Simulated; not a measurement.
# Ga3Pt: energies, forces and stress near the listed structure

Computed with an electronic-structure code (DFT PBEsol, scalar-relativistic, plane waves, PAW, unless a step's input says otherwise).

## 1. The starting structure

Symmetry: Fm-3m, No. 225, cubic system. Conventional cell: a = 6.475 Å, b = 6.475 Å, c = 6.475 Å, α = 90.00°, β = 90.00°, γ = 90.00°. Around Ga (site symmetry -43m) lie 4 Ga at 2.80 Å and 4 Pt at 2.80 Å. Ga (site symmetry m-3m) is surrounded by 8 Ga at 2.80 Å. Pt (site symmetry m-3m) is surrounded by 8 Ga at 2.80 Å.

Structure file:

```
CELL_PARAMETERS angstrom
0.00000 3.23762 3.23762
3.23762 0.00000 3.23762
3.23762 3.23762 0.00000
ATOMIC_POSITIONS crystal
Ga 0.25000 0.25000 0.25000
Ga 0.75000 0.75000 0.75000
Ga 0.50000 0.50000 0.50000
Pt 0.00000 0.00000 0.00000
```

The structure comes from the Materials Project (structure only).

## 2. One element swapped: Pt → Os, probe on a coarse mesh

The change: Os takes all sites of Pt, and lengths are scaled by 1.010 as a first guess of the size; strain xx, yy, zz, yz, xz, xy = -0.9, -0.9, -0.9, +0.0, +0.0, +0.0 %.

Contents of input.yaml:

```yaml
crystal:
  lattice:
    - [0.0, 3.240535932, 3.240535932]
    - [3.240535932, 0.0, 3.240535932]
    - [3.240535932, 3.240535932, 0.0]
  atoms:
    - { symbol: Ga, position: [0.25, 0.25, 0.25] }
    - { symbol: Ga, position: [0.75, 0.75, 0.75] }
    - { symbol: Ga, position: [0.5, 0.5, 0.5] }
    - { symbol: Os, position: [0.0, 0.0, 0.0] }
basis:
  ecutwfc: 420
kpoints:
  mp_grid: { grid: [6, 6, 6] }
hamiltonian:
  xc: pbesol
scf:
  occupations: { method: gaussian, width: 0.1 }
output:
  forces: true
  stress: true
  eigenvalues: true
```

On the command line:

```
$ dft run input.yaml --threads 1 --pin off --max-ram 1331MiB --backend cpu --events-out ev --progress --plain --runs-dir out
```

**Question.** How long does this run take on 1 thread of Arm Neoverse N1, shared host, and how much memory does it need?

About 4.9 s, with a peak of 0.35 GiB.
